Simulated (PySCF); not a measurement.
# C₇H₈ClF: runs on many settings, part 2 of 2

PySCF 2.14.0. Atoms count from 0.

### Step 4. Spin-spin couplings: PBE0/6-31++G**

What the job is given:

```
{"job": {"kind": "j", "xc": "PBE0", "basis": "6-31++G**", "scf": {"level_shift": 0.1}}, "charge": 0, "multiplicity": 1}
C     -0.091179     1.448254    -1.413020
C     -0.597273     0.511746    -0.626088
C     -0.081261    -0.438522     0.359510
C      1.078682    -0.629246     0.974533
C      2.304002     0.195556     0.749537
F      3.213139    -0.012066     1.757171
C     -1.420615    -1.130601     0.460074
C     -1.991183    -0.050675    -0.479414
Cl    -2.719828    -0.654318    -1.987835
H     -0.718119     1.990162    -2.101012
H      0.956455     1.692115    -1.410880
H      1.188798    -1.426529     1.696190
H      2.809367    -0.080390    -0.185714
H      2.076474     1.267704     0.740556
H     -1.864733    -1.163485     1.453348
H     -1.431014    -2.130002     0.029230
H     -2.718712     0.622325    -0.026095
```

With the program's defaults for keys left out, this is: PBE0/6-31++G** indirect spin-spin coupling, non-relativistic, gas phase.

Standard output:

```text
final grid: 144784 points
cycle   1  E = -830.8949488141  dE =  1.347e+00  |g| = 5.249e-01  |ddm| = 2.129e+01
cycle   2  E = -830.8953558943  dE = -4.071e-04  |g| = 5.993e-01  |ddm| = 4.982e+00
cycle   3  E = -830.9582942626  dE = -6.294e-02  |g| = 6.434e-02  |ddm| = 1.744e+00
cycle   4  E = -830.9593478230  dE = -1.054e-03  |g| = 2.389e-02  |ddm| = 6.714e-01
cycle   5  E = -830.9594663019  dE = -1.185e-04  |g| = 6.773e-03  |ddm| = 1.827e-01
cycle   6  E = -830.9594769633  dE = -1.066e-05  |g| = 1.637e-03  |ddm| = 3.766e-02
cycle   7  E = -830.9594775814  dE = -6.181e-07  |g| = 4.749e-04  |ddm| = 1.472e-02
cycle   8  E = -830.9594776340  dE = -5.262e-08  |g| = 1.521e-04  |ddm| = 2.997e-03
cycle   9  E = -830.9594776404  dE = -6.465e-09  |g| = 5.546e-05  |ddm| = 1.325e-03
cycle  10  E = -830.9594776414  dE = -9.354e-10  |g| = 1.753e-05  |ddm| = 3.533e-04
level shift removed, Fock matrix diagonalised once more
converged SCF energy = -830.9594776414

Indirect spin-spin couplings (Hz)
  i      j    bonds     total        FC       PSO       DSO        SD
  0 C    5 F    5      0.860     0.941     0.185    -0.133    -0.133
  0 C    9 H    1    174.665   173.889     0.076     0.701         -
  0 C   10 H    1    173.480   172.656     0.106     0.719         -
  0 C   11 H    4     -4.223    -4.093     0.207    -0.338         -
  0 C   12 H    5      5.010     5.034    -0.153     0.129         -
  0 C   13 H    5      3.858     3.847    -0.283     0.295         -
  0 C   14 H    4     -1.486    -1.356     0.259    -0.389         -
  0 C   15 H    4     -2.742    -2.634     0.226    -0.334         -
  0 C   16 H    3      5.681     5.757     0.083    -0.158         -
  1 C    5 F    4     -1.322    -1.200    -0.068    -0.140     0.087
  1 C    9 H    2     -9.068    -7.342    -1.438    -0.287         -
  1 C   10 H    2     -6.015    -4.298    -1.418    -0.299         -
  1 C   11 H    3     12.776    12.935     0.203    -0.362         -
  1 C   12 H    4     -5.076    -5.043    -0.128     0.095         -
  1 C   13 H    4     -3.451    -3.461    -0.272     0.282         -
  1 C   14 H    3      6.690     6.897     0.095    -0.302         -
  1 C   15 H    3      4.851     5.002     0.039    -0.190         -
  1 C   16 H    2     -6.818    -6.968     0.116     0.034         -
  2 C    5 F    3     10.984    12.076    -0.689    -0.232    -0.171
  2 C    9 H    3     12.780    12.974     0.186    -0.381         -
  2 C   10 H    3      8.859     8.937    -0.107     0.029         -
  2 C   11 H    2     -8.257    -6.676    -1.348    -0.232         -
  2 C   12 H    3     10.139    10.281    -0.121    -0.021         -
  2 C   13 H    3      7.382     7.536    -0.285     0.130         -
  2 C   14 H    2     -8.303    -8.418     0.157    -0.043         -
  2 C   15 H    2    -10.788   -10.982     0.176     0.018         -
  2 C   16 H    3      4.827     4.946     0.074    -0.193         -
  3 C    5 F    2     24.042    25.021    -1.754     0.016     0.759
  3 C    9 H    4     -4.543    -4.410     0.177    -0.310         -
  3 C   10 H    4     -3.866    -3.853    -0.088     0.074         -
  3 C   11 H    1    174.566   173.582    -0.019     1.003         -
  3 C   12 H    2     -9.101    -9.036    -0.015    -0.050         -
  3 C   13 H    2     -6.180    -6.017    -0.113    -0.050         -
  3 C   14 H    3      7.365     7.510    -0.070    -0.074         -
  3 C   15 H    3      8.670     8.791    -0.021    -0.099         -
  3 C   16 H    4     -1.323    -1.251     0.203    -0.275         -
  4 C    5 F    1   -151.761  -195.527    25.873     0.798    17.095
  4 C    9 H    5      0.928     0.944     0.131    -0.147         -
  4 C   10 H    5      1.528     1.285    -0.182     0.425         -
  4 C   11 H    2     -3.408    -3.292     0.022    -0.138         -
  4 C   12 H    1    163.188   162.378    -0.244     1.054         -
  4 C   13 H    1    162.654   161.849    -0.274     1.080         -
  4 C   14 H    4     -2.122    -2.073     0.124    -0.173         -
  4 C   15 H    4     -2.548    -2.518     0.133    -0.162         -
  4 C   16 H    5      0.588     0.613     0.123    -0.148         -
  5 F    7 C    5      0.664     0.712     0.124    -0.163    -0.009
  5 F    9 H    6     -0.207     0.071     0.443    -0.822     0.100
  5 F   11 H    3     19.333    19.636    -0.085     0.341    -0.559
  5 F   12 H    2     44.474    39.918     8.780    -1.052    -3.171
  5 F   13 H    2     42.080    37.043     9.107    -1.027    -3.043
  5 F   14 H    5      0.662     0.815     0.347    -0.483    -0.018
  5 F   15 H    5      0.348     0.514     0.407    -0.613     0.040
  5 F   16 H    6     -0.317    -0.101     0.411    -0.625    -0.002
  6 C    9 H    4     -0.897    -0.825     0.255    -0.327         -
  6 C   10 H    4     -1.225    -1.150     0.248    -0.323         -
  6 C   11 H    3      6.848     6.853    -0.073     0.068         -
  6 C   12 H    4     -2.555    -2.504     0.134    -0.186         -
  6 C   13 H    4     -1.868    -1.813     0.124    -0.179         -
  6 C   14 H    1    155.852   154.378     0.523     0.950         -
  6 C   15 H    1    162.510   161.077     0.431     1.003         -
  6 C   16 H    2     -2.660    -2.802     0.216    -0.074         -
  7 C    9 H    3      7.974     7.912    -0.025     0.087         -
  7 C   10 H    3     11.139    11.278     0.230    -0.369         -
  7 C   11 H    4     -0.842    -0.828     0.229    -0.243         -
  7 C   12 H    5      0.881     0.894     0.130    -0.143         -
  7 C   13 H    5      0.608     0.587     0.097    -0.076         -
  7 C   14 H    2     -2.174    -2.390     0.245    -0.029         -
  7 C   15 H    2     -6.553    -6.879     0.306     0.020         -
  7 C   16 H    1    176.104   175.077    -0.189     1.217         -
  9 H   10 H    2     -6.600    -5.957     2.623    -3.266         -
  9 H   11 H    5      1.901     2.376     0.930    -1.406         -
  9 H   12 H    6     -2.697    -2.521     0.428    -0.603         -
  9 H   13 H    6     -1.668    -1.544     0.299    -0.423         -
  9 H   14 H    5      0.788     1.211     0.909    -1.331         -
  9 H   15 H    5      1.229     1.657     0.821    -1.249         -
  9 H   16 H    4     -2.893    -2.996     0.017     0.085         -
 10 H   11 H    5      1.697     2.058     0.733    -1.093         -
 10 H   12 H    6     -1.802    -2.374    -1.123     1.695         -
 10 H   13 H    6     -0.810    -1.649    -1.741     2.580         -
 10 H   14 H    5      0.764     1.182     0.912    -1.330         -
 10 H   15 H    5      1.252     1.616     0.790    -1.154         -
 10 H   16 H    4     -3.949    -3.483     0.988    -1.454         -
 11 H   12 H    3      3.570     4.039     1.171    -1.640         -
 11 H   13 H    3      6.030     6.796     1.597    -2.362         -
 11 H   14 H    4     -3.393    -3.536    -0.261     0.404         -
 11 H   15 H    4     -4.209    -4.308    -0.086     0.185         -
 11 H   16 H    5      0.869     1.141     0.758    -1.029         -
 12 H   13 H    2    -18.077   -17.688     1.571    -1.961         -
 12 H   14 H    5      4.860     5.171     0.740    -1.051         -
 12 H   15 H    5      5.927     6.030     0.319    -0.423         -
 12 H   16 H    6     -1.660    -1.417     0.644    -0.888         -
 13 H   14 H    5      3.034     3.213     0.438    -0.617         -
 13 H   15 H    5      3.950     4.235     0.733    -1.019         -
 13 H   16 H    6     -0.992    -0.952     0.229    -0.269         -
 14 H   15 H    2    -20.299   -20.086     1.866    -2.079         -
 14 H   16 H    3      8.395     8.036    -0.033     0.391         -
 15 H   16 H    3      4.331     4.892     1.539    -2.101         -
```

It took 45 s on 1 thread of Arm Neoverse V2, shared host; peak memory 0.98 GiB.

The basis is not made for couplings: without tight functions at the nuclei these values are rough.

This run: J(C7,H16) 176.1 Hz, J(C0,H9) 174.7 Hz, J(C3,H11) 174.6 Hz.

### Step 5. NMR shieldings: KT2/pcSseg-1

The job, as its differences from that of step 4:

```diff
@@ -1,2 +1,2 @@
-{"job": {"kind": "j", "xc": "PBE0", "basis": "6-31++G**", "scf": {"level_shift": 0.1}}, "charge": 0, "multiplicity": 1}
+{"job": {"kind": "nmr", "xc": "KT2", "basis": "pcSseg-1", "pop": true}, "charge": 0, "multiplicity": 1}
 C     -0.091179     1.448254    -1.413020
```

Level: GIAO KT2/pcSseg-1 NMR shielding, non-relativistic, gas phase.

Standard output:

```text
coarse grid: 15272 points
cycle   1  E = -840.8607253282  dE =  1.116e+00  |g| = 7.104e-01  |ddm| = 4.106e+00
cycle   2  E = -840.7383959939  dE =  1.223e-01  |g| = 1.119e+00  |ddm| = 2.510e+00
cycle   3  E = -840.9507663034  dE = -2.124e-01  |g| = 1.791e-01  |ddm| = 1.854e+00
cycle   4  E = -840.9568725206  dE = -6.106e-03  |g| = 7.160e-02  |ddm| = 2.609e-01
cycle   5  E = -840.9580682458  dE = -1.196e-03  |g| = 3.659e-02  |ddm| = 1.118e-01
cycle   6  E = -840.9584635611  dE = -3.953e-04  |g| = 6.322e-03  |ddm| = 4.509e-02
cycle   7  E = -840.9584742401  dE = -1.068e-05  |g| = 1.860e-03  |ddm| = 1.052e-02
cycle   8  E = -840.9584750253  dE = -7.851e-07  |g| = 4.965e-04  |ddm| = 2.838e-03
final grid: 144784 points
cycle   9  E = -841.0131554327  dE = -2.366e-04  |g| = 3.251e-02  |ddm| = 1.165e-01
cycle  10  E = -841.0127633828  dE =  3.920e-04  |g| = 5.518e-02  |ddm| = 1.011e-01
cycle  11  E = -841.0133201139  dE = -5.567e-04  |g| = 6.173e-03  |ddm| = 7.489e-02
cycle  12  E = -841.0133250868  dE = -4.973e-06  |g| = 3.775e-03  |ddm| = 9.505e-03
cycle  13  E = -841.0133288697  dE = -3.783e-06  |g| = 6.030e-04  |ddm| = 3.769e-03
cycle  14  E = -841.0133289656  dE = -9.583e-08  |g| = 9.657e-05  |ddm| = 8.490e-04
cycle  15  E = -841.0133289666  dE = -1.077e-09  |g| = 7.192e-05  |ddm| = 1.788e-04
cycle  16  E = -841.0133289681  dE = -1.482e-09  |g| = 1.855e-05  |ddm| = 9.283e-05
cycle  17  E = -841.0133289682  dE = -1.010e-10  |g| = 4.038e-06  |ddm| = 2.640e-05
converged SCF energy = -841.0133289682

GIAO shielding tensors (ppm)
atom      isotropic    diamagn.    paramagn.     s11        s22        s33       span
  0 C       74.177     258.051    -183.873     -9.161     66.340    165.353    174.514
  1 C       35.066     256.566    -221.501    -58.222     40.300    123.119    181.342
  2 C       54.903     257.012    -202.110    -31.903     59.602    137.009    168.913
  3 C       58.400     253.247    -194.847    -19.480     65.848    128.833    148.313
  4 C       99.416     248.597    -149.181     70.926     80.263    147.058     76.132
  5 F      407.248     469.462     -62.214    360.093    405.858    455.793     95.700
  6 C      140.995     250.285    -109.290    121.539    135.795    165.652     44.112
  7 C      126.961     252.907    -125.946    100.585    129.069    151.230     50.646
  8 Cl     734.998    1148.008    -413.009    522.385    634.045   1048.565    526.179
  9 H       26.097      29.130      -3.033     23.914     24.593     29.783      5.869
 10 H       26.764      33.382      -6.617     24.552     25.454     30.287      5.735
 11 H       25.689      31.895      -6.206     23.867     24.305     28.896      5.030
 12 H       25.980      29.714      -3.734     21.688     27.435     28.817      7.129
 13 H       25.994      31.100      -5.106     21.720     26.151     30.110      8.390
 14 H       28.280      29.210      -0.930     24.957     27.256     32.627      7.670
 15 H       28.728      29.105      -0.377     25.338     29.038     31.809      6.471
 16 H       26.762      29.577      -2.815     22.137     26.313     31.837      9.700
```

Run time: 52 s. Hardware: 1 thread of Arm Neoverse V2, shared host; peak memory 0.82 GiB.

The references, computed at this level on geometries of the same kind, shield at (ppm): ¹H TMS 31.62, ¹³C TMS 185.6, ¹⁹F CFCl3 131.4. Their shielding less the atom's gives the shift. The references are single molecules in the gas phase, so shifts against H2O, NH3, PH3, H3PO4 or CFCl3 are not on the usual liquid scales and can be off by tens of ppm.

```tsv
atoms	environment	σ (ppm)	δ (ppm)
C1	fully substituted alkene carbon	35.1	150.5
C2	fully substituted alkene carbon	54.9	130.7
C3	alkene CH	58.4	127.2
C0	terminal =CH2 carbon	74.2	111.4
C4	allylic sp3 CH2 bonded to F	99.4	86.2
C7	allylic sp3 CH bonded to Cl	127.0	58.6
C6	allylic sp3 CH2	141.0	44.6
H11	hydrogen on an alkene CH	25.69	5.93
H12	hydrogen on an allylic sp3 CH2 bonded to F	25.98	5.64
H13	hydrogen on an allylic sp3 CH2 bonded to F	25.99	5.63
H9	hydrogen on a terminal =CH2 carbon	26.10	5.53
H16	hydrogen on an allylic sp3 CH bonded to Cl	26.76	4.86
H10	hydrogen on a terminal =CH2 carbon	26.76	4.86
H14	hydrogen on an allylic sp3 CH2	28.28	3.34
H15	hydrogen on an allylic sp3 CH2	28.73	2.89
F5	fluorine on an sp3 carbon	407.2	-275.9
Cl8	chlorine bonded to C	735	–
```

The run also stored atomic charges by several schemes (e):

```tsv
atoms	Mulliken	IAO	Hirshfeld	ESP fit
C0	0.06	-0.31	-0.08	-0.47
C1	-0.23	0.00	-0.01	0.19
C2	-0.24	-0.01	-0.01	-0.05
C3	-0.15	-0.17	-0.05	-0.20
C4	0.25	0.04	0.03	0.13
F5	-0.31	-0.32	-0.11	-0.23
C6	0.08	-0.27	-0.06	-0.12
C7	-0.27	-0.11	0.01	-0.23
Cl8	-0.08	-0.10	-0.07	-0.11
```

Mayer bond orders: C0–C1 1.99, C1–C2 1.02, C2–C3 1.76, C3–C4 1.06, C4–F5 0.90, C2–C6 1.08, C6–C7 1.00, C7–Cl8 1.05, C7–C1 0.94.

Ring of atoms C1, C2, C6, C7: NICS(0) 2.6, NICS(1) -1.6, NICS(1)zz 1.7 ppm (means of both faces). The ring holds saturated atoms, so no π current runs round it: these values come from its σ bonds, any local π bonds and neighbouring rings, and say nothing of aromaticity.

The fields below are evaluated on a grid from the run's orbitals.

Frontier orbitals at KT2/pcSseg-1, with the share of their density that lies nearest to each atom:

```tsv
orbital	energy (eV)	lies on
HOMO	-6.02	C3 27 %; C0, C2 about 19 % each; C1 9 %
LUMO	-2.54	C0, C3 about 21 % each; C1 13 %; C2 10 %
```

ELF in a plane through or near 11 of the atoms.

Values, 10 rows by 14 columns:
```
0.00 0.00 0.00 0.00 0.00 0.00 0.00 0.00 0.00 0.00 0.00 0.00 0.00 0.00
0.00 0.00 0.00 0.00 0.00 0.00 0.00 0.00 0.00 0.00 0.00 0.00 0.00 0.00
0.00 0.00 0.00 0.00 0.06 0.65 0.01 0.01 0.13 0.05 0.00 0.00 0.00 0.00
0.00 0.00 0.06 0.17 0.18 1.00 0.28 0.22 0.64 0.38 0.01 0.00 0.00 0.00
0.00 0.01 0.73 0.81 0.31 0.41 0.92 0.22 0.57 0.87 0.16 0.34 0.09 0.00
0.00 0.00 0.53 0.39 0.51 0.49 0.25 0.92 0.69 0.21 0.57 0.74 0.34 0.00
0.00 0.00 0.00 0.04 0.40 0.08 0.26 0.76 0.70 0.04 0.33 0.58 0.11 0.00
0.00 0.00 0.00 0.00 0.00 0.26 1.00 0.70 0.99 0.75 0.00 0.01 0.00 0.00
0.00 0.00 0.00 0.00 0.00 0.01 0.30 0.08 0.94 0.56 0.00 0.00 0.00 0.00
0.00 0.00 0.00 0.00 0.00 0.00 0.00 0.00 0.00 0.00 0.00 0.00 0.00 0.00
```
The map spans 12.4 Å across and 10.6 Å up, centred on the molecule. Atoms in the plane (x, y in Å): C0 (0.5, -2.0), C1 (0.7, -0.7), C2 (0.0, 0.6), C3 (-1.3, 0.9), C4 (-2.4, -0.1), F5 (-3.6, 0.6), C6 (1.3, 1.4), C7 (2.0, 0.1), H9 (1.2, -2.7), H10 (-0.6, -2.3), H11 (-1.6, 2.0).

log10 of the density (e/Å³) in the same plane.

Values, 10 rows by 14 columns:
```
-4.0 -4.0 -4.0 -4.0 -4.0 -4.0 -4.0 -4.0 -4.0 -4.0 -4.0 -4.0 -4.0 -4.0
-4.0 -4.0 -4.0 -4.0 -4.0 -3.8 -4.0 -3.7 -3.3 -3.5 -4.0 -4.0 -4.0 -4.0
-4.0 -4.0 -4.0 -3.7 -2.5 -1.8 -2.4 -2.3 -1.7 -2.0 -2.9 -4.0 -4.0 -4.0
-4.0 -4.0 -2.0 -1.5 -1.2  0.2 -0.8 -0.9  0.0 -0.6 -2.0 -2.8 -3.9 -4.0
-4.0 -2.6 -0.2  0.8 -0.3  0.4  0.3  0.5  0.1  0.0 -0.9 -1.3 -2.3 -3.3
-4.0 -2.9 -0.9 -0.2  1.3 -0.2 -0.6  0.2  0.2  0.4 -0.2 -0.6 -1.8 -3.2
-4.0 -4.0 -2.8 -1.8 -0.9 -1.3 -0.9  0.2  0.0 -1.2 -1.1 -1.3 -2.3 -3.8
-4.0 -4.0 -4.0 -3.3 -2.8 -1.7 -0.1  0.0  0.3 -1.2 -2.5 -2.9 -3.8 -4.0
-4.0 -4.0 -4.0 -4.0 -3.9 -2.8 -1.8 -1.6 -1.1 -1.9 -3.3 -4.0 -4.0 -4.0
-4.0 -4.0 -4.0 -4.0 -4.0 -4.0 -3.9 -3.5 -3.4 -3.8 -4.0 -4.0 -4.0 -4.0
```
The map spans 12.4 Å across and 10.6 Å up, centred on the molecule. Atoms in the plane (x, y in Å): C0 (0.5, -2.0), C1 (0.7, -0.7), C2 (0.0, 0.6), C3 (-1.3, 0.9), C4 (-2.4, -0.1), F5 (-3.6, 0.6), C6 (1.3, 1.4), C7 (2.0, 0.1), H9 (1.2, -2.7), H10 (-0.6, -2.3), H11 (-1.6, 2.0).

On the surface of density 0.002 e/bohr³ the electrostatic potential runs from -0.87 V near F5 to 1.09 V near H10.

### Step 6. Shielding tensors: KT2/pcSseg-1

The job, as its differences from that of step 5:

```diff
@@ -1,2 +1,2 @@
-{"job": {"kind": "nmr", "xc": "KT2", "basis": "pcSseg-1", "pop": true}, "charge": 0, "multiplicity": 1}
+{"job": {"kind": "nmr", "xc": "KT2", "basis": "pcSseg-1", "pop": false, "scf": {"aux": "sto-3g", "max_cycle": 71}}, "charge": 0, "multiplicity": 1}
 C     -0.091179     1.448254    -1.413020
```

With the program's defaults for keys left out, this is: GIAO KT2/pcSseg-1 NMR shielding, non-relativistic, gas phase.

Standard output:

```text
final grid: 144784 points
cycle   1  E = -849.1648034231  dE =  4.095e-01  |g| = 6.505e-01  |ddm| = 4.449e+00
cycle   2  E = -849.1302300092  dE =  3.457e-02  |g| = 8.001e-01  |ddm| = 1.670e+00
cycle   3  E = -849.2548110827  dE = -1.246e-01  |g| = 1.544e-01  |ddm| = 1.150e+00
cycle   4  E = -849.2550887266  dE = -2.776e-04  |g| = 1.441e-01  |ddm| = 3.197e-01
cycle   5  E = -849.2613603047  dE = -6.272e-03  |g| = 2.458e-02  |ddm| = 1.666e-01
cycle   6  E = -849.2615120047  dE = -1.517e-04  |g| = 4.020e-03  |ddm| = 3.326e-02
cycle   7  E = -849.2615142289  dE = -2.224e-06  |g| = 3.160e-03  |ddm| = 9.237e-03
cycle   8  E = -849.2615170634  dE = -2.835e-06  |g| = 8.526e-04  |ddm| = 4.017e-03
cycle   9  E = -849.2615172562  dE = -1.928e-07  |g| = 2.369e-04  |ddm| = 1.132e-03
cycle  10  E = -849.2615172702  dE = -1.399e-08  |g| = 5.764e-05  |ddm| = 3.134e-04
cycle  11  E = -849.2615172710  dE = -7.685e-10  |g| = 1.833e-05  |ddm| = 8.369e-05
converged SCF energy = -849.2615172710

GIAO shielding tensors (ppm)
atom      isotropic    diamagn.    paramagn.     s11        s22        s33       span
  0 C      119.238     260.797    -141.559     60.536    136.433    160.744    100.208
  1 C      114.978     255.382    -140.404     69.806    118.141    156.988     87.182
  2 C      115.763     255.693    -139.930     62.546    122.860    161.884     99.339
  3 C      118.402     256.987    -138.586     62.913    137.683    154.609     91.695
  4 C      134.222     246.886    -112.664    116.781    125.864    160.020     43.238
  5 F      364.473     467.398    -102.925    333.829    348.825    410.764     76.935
  6 C      151.259     248.347     -97.088    140.335    148.989    164.454     24.119
  7 C      145.257     253.062    -107.805    127.247    146.860    161.665     34.418
  8 Cl     780.948    1147.866    -366.919    594.580    674.109   1074.154    479.574
  9 H       32.115      35.285      -3.170     29.351     30.402     36.592      7.241
 10 H       32.656      42.664     -10.008     29.726     31.452     36.792      7.066
 11 H       32.907      41.048      -8.142     29.650     32.914     36.157      6.507
 12 H       32.575      37.571      -4.995     28.367     33.237     36.122      7.755
 13 H       32.620      39.851      -7.231     28.343     33.322     36.195      7.852
 14 H       33.886      35.137      -1.251     30.606     32.393     38.657      8.051
 15 H       34.310      34.951      -0.640     30.876     34.093     37.962      7.086
 16 H       32.879      36.015      -3.137     28.164     32.614     37.858      9.693
```

Wall time 19 s (1 thread of Arm Neoverse V2, shared host); peak memory 0.55 GiB.

It converged, yet the result is unsound: the fitting basis sto-3g is not made for Coulomb and exchange fitting here. Its shieldings differ from those of step 5 (KT2/pcSseg-1) by up to 80 ppm (C1).

### Step 7. Side by side: spin-spin couplings

Couplings (Hz), with basis size and wall time:

```tsv
run	C4–F5	C7–H16	C0–H9	C3–H11	C0–H10	C4–H12	C4–H13	functions	time
PBE0/3-21G	-223.6	123.2	120.9	122.0	119.5	113.0	111.9	101	13 s
PBE0/pcSseg-0 in acetone	-265.8	174.8	176.6	179.4	177.2	162.9	161.1	101	15 s
PBE0/6-31++G**	-151.8	176.1	174.7	174.6	173.5	163.2	162.7	214	45 s
```

### Step 8. Summary of results

The summary covers parts 1 to 2.

```
                                                                  quantity                                               value
                                largest coupling of the table (PBE0/3-21G)                            ¹J(C,F) C4–F5, -223.6 Hz
                                     ¹³C shifts against TMS (KT2/pcSseg-1)    150.5, 130.7, 127.2, 111.4, 86.2, 58.6, 44.6 ppm
                                      ¹H shifts against TMS (KT2/pcSseg-1)  5.93, 5.64, 5.63, 5.53, 4.86, 4.86, 3.34, 2.89 ppm
                                   ¹⁹F shifts against CFCl3 (KT2/pcSseg-1)                                          -275.9 ppm
                                           shieldings of Cl (KT2/pcSseg-1)                                       Cl8 735.0 ppm
potential on the surface of density 0.002 e/bohr³, 1st and 99th percentile                                  -0.87 V and 1.09 V
                                   range of J(C4,F5), mean over like pairs                                 -265.8 to -151.8 Hz
                                             property runs in this session     5, of which 0 failed and 1 gave unsound results
```

What this shows: Single values in the summary come from the first sound run of each kind (PBE0/3-21G; KT2/pcSseg-1), which need not be the best level. The basis of PBE0/3-21G has no polarisation functions, so its couplings are far from converged. In the run at PBE0/3-21G, the largest coupling of the table is C4–F5, -223.6 Hz, of which the Fermi-contact term gives -262.8 Hz. Couplings across rotatable bonds belong to this one conformer; where others are populated, the observed values are averages. The most deshielded hydrogen is H11 (hydrogen on an alkene CH), at 5.93 ppm: olefinic region. At KT2/pcSseg-1: The largest span, 526 ppm, is at Cl8, where the paramagnetic term is -413 ppm. At KT2/pcSseg-1, counted by nearest atom on the grid, the HOMO lies on C3 27 %; C0, C2 about 19 % each, the LUMO on C0, C3 about 21 % each; C1 13 %. The coupling C4–F5, as a mean over pairs of its kind, runs from -265.8 Hz (PBE0/pcSseg-0 in acetone) to -151.8 Hz (PBE0/6-31++G**). Couplings from bases without tight functions are rough.
